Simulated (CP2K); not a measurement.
**B3LYP/6-31G(d) (spherical functions) run of SiCNClF2 (SMILES N#C[Si](F)(F)Cl)**

Aim: the energy change on altering one bond length of SiCNClF2 at B3LYP/6-31G* (spherical functions), from 2 runs. 

The results are computed with CP2K 2026.2.

3 further runs of the same task are left out: 3 that didn't finish.

## Step 1: The system as given

SiCNClF2 has 6 atoms, charge 0, and is taken as a singlet. SMILES: `N#C[Si](F)(F)Cl`. Geometry: relaxed at PBE0-D4/def2-TZVP.

Bond lengths: N1–C2 1.150 Å, C2–Si3 1.827 Å, Si3–F4 1.567 Å, Si3–F5 1.567 Å, Si3–Cl6 1.998 Å. Angles: N1–C2–Si3 179.1°, C2–Si3–F4 108.2°, C2–Si3–F5 108.2°, C2–Si3–Cl6 110.3°, F4–Si3–F5 108.8°, F4–Si3–Cl6 110.6°, F5–Si3–Cl6 110.6°.

## Step 2: A single-point energy at B3LYP/6-31G(d) (spherical functions)

The input, mol.inp:

```
&GLOBAL
  PROJECT mol
  RUN_TYPE ENERGY
  PRINT_LEVEL MEDIUM
&END GLOBAL

&FORCE_EVAL
  METHOD Quickstep
  &DFT
    BASIS_SET_FILE_NAME ./6_31gs.basis
    POTENTIAL_FILE_NAME POTENTIAL
    CHARGE 0
    MULTIPLICITY 1
    # Quickstep
    &QS
      METHOD GAPW
      EPS_DEFAULT 1.0E-10
    &END QS
    # real-space grids
    &MGRID
      CUTOFF 280
      REL_CUTOFF 50
      NGRIDS 4
    &END MGRID
    &POISSON
      PERIODIC NONE
      POISSON_SOLVER MULTIPOLE
    &END POISSON
    # self-consistent field
    &SCF
      SCF_GUESS ATOMIC
      EPS_SCF 1.0E-07
      MAX_SCF 100
      ADDED_MOS 3
      &DIAGONALIZATION
        ALGORITHM STANDARD
      &END DIAGONALIZATION
      &MIXING
        METHOD DIRECT_P_MIXING
        ALPHA 0.4
      &END MIXING
    &END SCF
    &XC
      &XC_FUNCTIONAL
        &HYB_GGA_XC_B3LYP
        &END HYB_GGA_XC_B3LYP
      &END XC_FUNCTIONAL
      # exact exchange
      &HF
        FRACTION 0.2
        &SCREENING
          EPS_SCHWARZ 1.0E-10
          SCREEN_ON_INITIAL_P F
        &END SCREENING
        &INTERACTION_POTENTIAL
          POTENTIAL_TYPE COULOMB
        &END INTERACTION_POTENTIAL
        &MEMORY
          MAX_MEMORY 1050
        &END MEMORY
      &END HF
    &END XC
    # extra output
    &PRINT
      &MOMENTS
        PERIODIC F
        REFERENCE COM
        MAX_MOMENT 1
      &END MOMENTS
      &MO ON
        ENERGIES T
        OCCUPATION_NUMBERS T
        NDIGITS 6
        &EACH
          QS_SCF 0
        &END EACH
        ADD_LAST NUMERIC
      &END MO
      &LOWDIN ON
      &END LOWDIN
      &HIRSHFELD OFF
      &END HIRSHFELD
    &END PRINT
  &END DFT
  # structure
  &SUBSYS
    &CELL
      ABC [angstrom] 10.4 9.8 9.8
      PERIODIC NONE
    &END CELL
    &COORD
      N      6.906650     3.522950     6.278200
      C      6.011350     4.005850     5.740800
      Si     4.586850     4.791850     4.910500
      F      3.493350     3.694850     4.673100
      F      5.068850     5.334350     3.521800
      Cl     3.862350     6.277050     6.034200
    &END COORD
    &KIND N
      BASIS_SET 6-31Gs
      POTENTIAL ALL
      LEBEDEV_GRID 194
      RADIAL_GRID 100
    &END KIND
    &KIND C
      BASIS_SET 6-31Gs
      POTENTIAL ALL
      LEBEDEV_GRID 194
      RADIAL_GRID 100
    &END KIND
    &KIND Si
      BASIS_SET 6-31Gs
      POTENTIAL ALL
      LEBEDEV_GRID 194
      RADIAL_GRID 100
    &END KIND
    &KIND F
      BASIS_SET 6-31Gs
      POTENTIAL ALL
      LEBEDEV_GRID 194
      RADIAL_GRID 100
    &END KIND
    &KIND Cl
      BASIS_SET 6-31Gs
      POTENTIAL ALL
      LEBEDEV_GRID 194
      RADIAL_GRID 100
    &END KIND
  &END SUBSYS
&END FORCE_EVAL
```

Command:

```console
$ OMP_NUM_THREADS=1 cp2k.psmp -i mol.inp > mol.out 2>&1
```

Standard output:

```text
CP2K| version string:                                       CP2K version 2026.2
[...]
 GLOBAL| Method name                                                        CP2K
[...]
 GLOBAL| Run type                                                         ENERGY
[...]
 DFT| Spin restricted Kohn-Sham (RKS) calculation                            RKS
 DFT| Multiplicity                                                             1
[...]
 DFT| Charge                                                                   0
[...]
 FUNCTIONAL| HYB_GGA_XC_B3LYP:
[...]
 QS| Method:                                                                GAPW
[...]
 QS| Density cutoff [a.u.]:                                                140.0
[...]
 QS| Relative density cutoff [a.u.]:                                        25.0
[...]
                             - Atoms:                                          6
[...]
                             - Spherical basis functions:                     92
[...]
 Number of electrons:                                                         62
[...]
     1 P_Mix/Diag. 0.40E+00    9.3     0.55074300     -1043.1786635439 -1.04E+03
[...]
    14 DIIS/Diag.  0.19E-06    1.5     0.00000006     -1042.3825489794 -2.05E-12
  *** SCF run converged in    14 steps ***
[...]
  Overlap energy of the core charge distribution:               0.00003113016224
  Self energy of the core charge distribution:               -610.54193637326898
  Core Hamiltonian energy:                                   -451.37005488505565
  Hartree energy:                                              95.46649055663573
  Exchange-correlation energy:                                -16.99831005095254
  Hartree-Fock Exchange energy:                               -15.99461759676559
[...]
                     Mulliken Population Analysis
 #  Atom  Element  Kind  Atomic population                           Net charge
       1     N        1          7.181362                             -0.181362
       2     C        2          6.002405                             -0.002405
       3     Si       3         12.979881                              1.020119
       4     F        4          9.336746                             -0.336746
       5     F        4          9.336674                             -0.336674
       6     Cl       5         17.162932                             -0.162932
 # Total charge                             62.000000                  0.000000
[...]
  Dipole moment [Debye]
    X= -0.1381674E+01 Y=  0.9411655E+00 Z= -0.5565494E+00  Total=      1.7619772
 ENERGY| Total FORCE_EVAL ( QS ) energy [hartree]          -1042.382548979375542
[...]
```

Run time: 32 s. Hardware: 1 thread of Arm Neoverse V1, shared host; peak memory 0.59 GiB.

## Step 3: The distorted shape

The input, qs.inp:

```
&GLOBAL
  PROJECT_NAME qs
  RUN_TYPE ENERGY
  PRINT_LEVEL MEDIUM
&END GLOBAL
&FORCE_EVAL
  METHOD QUICKSTEP
  &DFT
    BASIS_SET_FILE_NAME ./6_31gs.basis
    POTENTIAL_FILE_NAME POTENTIAL
    CHARGE 0
    MULTIPLICITY 1
    &QS
      METHOD GAPW
      EPS_DEFAULT 1.0E-10
    &END QS
    &MGRID
      CUTOFF 280
      REL_CUTOFF 50
      NGRIDS 4
    &END MGRID
    &POISSON
      PERIODIC NONE
      POISSON_SOLVER MULTIPOLE
    &END POISSON
    &SCF
      SCF_GUESS ATOMIC
      EPS_SCF 1.0E-06
      MAX_SCF 40
      &OT ON
        MINIMIZER CG
        PRECONDITIONER FULL_ALL
      &END OT
      &OUTER_SCF
        EPS_SCF 1.0E-06
        MAX_SCF 10
      &END OUTER_SCF
    &END SCF
    &XC
      &XC_FUNCTIONAL
        &HYB_GGA_XC_B3LYP
        &END HYB_GGA_XC_B3LYP
      &END XC_FUNCTIONAL
      &HF
        FRACTION 0.2
        &SCREENING
          EPS_SCHWARZ 1.0E-10
          SCREEN_ON_INITIAL_P F
        &END SCREENING
        &INTERACTION_POTENTIAL
          POTENTIAL_TYPE COULOMB
        &END INTERACTION_POTENTIAL
        &MEMORY
          MAX_MEMORY 1050
        &END MEMORY
      &END HF
    &END XC
    &PRINT
      &MOMENTS
        PERIODIC F
        REFERENCE COM
        MAX_MOMENT 1
      &END MOMENTS
      &MO_CUBES
        NLUMO 5
        NHOMO -1
        WRITE_CUBE F
      &END MO_CUBES
      &LOWDIN ON
      &END LOWDIN
      &HIRSHFELD OFF
      &END HIRSHFELD
      &MO_MOLDEN ON
        NDIGITS 8
        NLUMO 5
      &END MO_MOLDEN
    &END PRINT
  &END DFT
  &SUBSYS
    &CELL
      ABC [angstrom] 10.4 9.8 10.9
      PERIODIC NONE
    &END CELL
    &COORD
      UNIT bohr
      N      2.9097927    -2.8841095     4.1354237
      C      1.2179209    -1.9715607     3.1198849
      Si    -1.4739939    -0.4862360     1.5508453
      F     -3.5404095    -2.5592655     1.1022243
      F      0.1655400     1.3590910    -3.1728502
      Cl    -2.8431005     2.3203853     3.6743306
    &END COORD
    &TOPOLOGY
      &CENTER_COORDINATES
      &END CENTER_COORDINATES
    &END TOPOLOGY
    &KIND N
      BASIS_SET 6-31Gs
      POTENTIAL ALL
      LEBEDEV_GRID 194
      RADIAL_GRID 100
    &END KIND
    &KIND C
      BASIS_SET 6-31Gs
      POTENTIAL ALL
      LEBEDEV_GRID 194
      RADIAL_GRID 100
    &END KIND
    &KIND Si
      BASIS_SET 6-31Gs
      POTENTIAL ALL
      LEBEDEV_GRID 194
      RADIAL_GRID 100
    &END KIND
    &KIND F
      BASIS_SET 6-31Gs
      POTENTIAL ALL
      LEBEDEV_GRID 194
      RADIAL_GRID 100
    &END KIND
    &KIND Cl
      BASIS_SET 6-31Gs
      POTENTIAL ALL
      LEBEDEV_GRID 194
      RADIAL_GRID 100
    &END KIND
  &END SUBSYS
&END FORCE_EVAL
```

Command:

```console
$ OMP_NUM_THREADS=1 cp2k.psmp qs.inp > qs.out
```

Standard output (excerpt; [...] marks lines left out):

```text
CP2K| version string:                                       CP2K version 2026.2
[...]
 GLOBAL| Method name                                                        CP2K
[...]
 GLOBAL| Run type                                                         ENERGY
[...]
 DFT| Spin restricted Kohn-Sham (RKS) calculation                            RKS
 DFT| Multiplicity                                                             1
[...]
 DFT| Charge                                                                   0
[...]
 FUNCTIONAL| HYB_GGA_XC_B3LYP:
[...]
 QS| Method:                                                                GAPW
[...]
 QS| Density cutoff [a.u.]:                                                140.0
[...]
 QS| Relative density cutoff [a.u.]:                                        25.0
[...]
                             - Atoms:                                          6
[...]
                             - Spherical basis functions:                     92
[...]
 Number of electrons:                                                         62
[...]
     1 OT CG       0.15E+00    8.9     0.39343622      -990.6418720567 -9.91E+02
[...]
    15 OT CG       0.12E+00    1.7     0.00000099     -1042.1793025767 -2.82E-10
  *** SCF run converged in    15 steps ***
[...]
  Overlap energy of the core charge distribution:               0.00003105912863
  Self energy of the core charge distribution:               -610.54193637326898
  Core Hamiltonian energy:                                   -451.83759654138839
  Hartree energy:                                              95.98027906106230
  Exchange-correlation energy:                                -16.90424048754018
  Hartree-Fock Exchange energy:                               -15.94202354401471
[...]
 WARNING : did not converge in ot_eigensolver
 number of iterations          299  exceeded maximum
 current gradient / target gradient   3.8361237792909415E-005  /    1.0000000000000001E-005
[...]
                     Mulliken Population Analysis
 #  Atom  Element  Kind  Atomic population                           Net charge
[...]
  Dipole moment [Debye]
    X= -0.2358598E+01 Y= -0.2531342E+00 Z=  0.3246886E+01  Total=      4.0211111
[...]
 HOMO - LUMO gap [eV] :    3.160377
 ENERGY| Total FORCE_EVAL ( QS ) energy [hartree]          -1042.179302576715372
[...]
```

Wall time 2.7 min (1 thread of Arm Neoverse V1, shared host); peak memory 0.66 GiB.

## Step 4: Results

Level: B3LYP/6-31G* (spherical functions).

| quantity | value |
| --- | --- |
| first shape: total energy | -1042.38255 Eh |
| first shape: dipole moment | 1.76 D |
| first shape: HOMO energy | -10.02 eV |
| first shape: LUMO energy | -1.26 eV |
| first shape: HOMO–LUMO gap | 8.76 eV |
| distorted shape: total energy | -1042.17930 Eh |
| distorted shape: dipole moment | 4.02 D |
| distorted shape: HOMO energy | -8.19 eV |
| distorted shape: LUMO energy | -5.03 eV |
| distorted shape: HOMO–LUMO gap | 3.16 eV |
| energy change with the Si3–F5 bond stretched from 1.567 to 2.820 Å | 5.531 eV |

In words: One bond (distorted shape) is far stretched, which a spin-restricted single reference describes badly; a broken-symmetry solution may lie lower. With the Si3–F5 bond stretched from 1.567 to 2.820 Å the energy rises by 5.53 eV (128 kcal/mol). The first shape isn't relaxed at this level, so the change isn't measured from a minimum. A restricted reference can't describe the breaking bond well at this length.
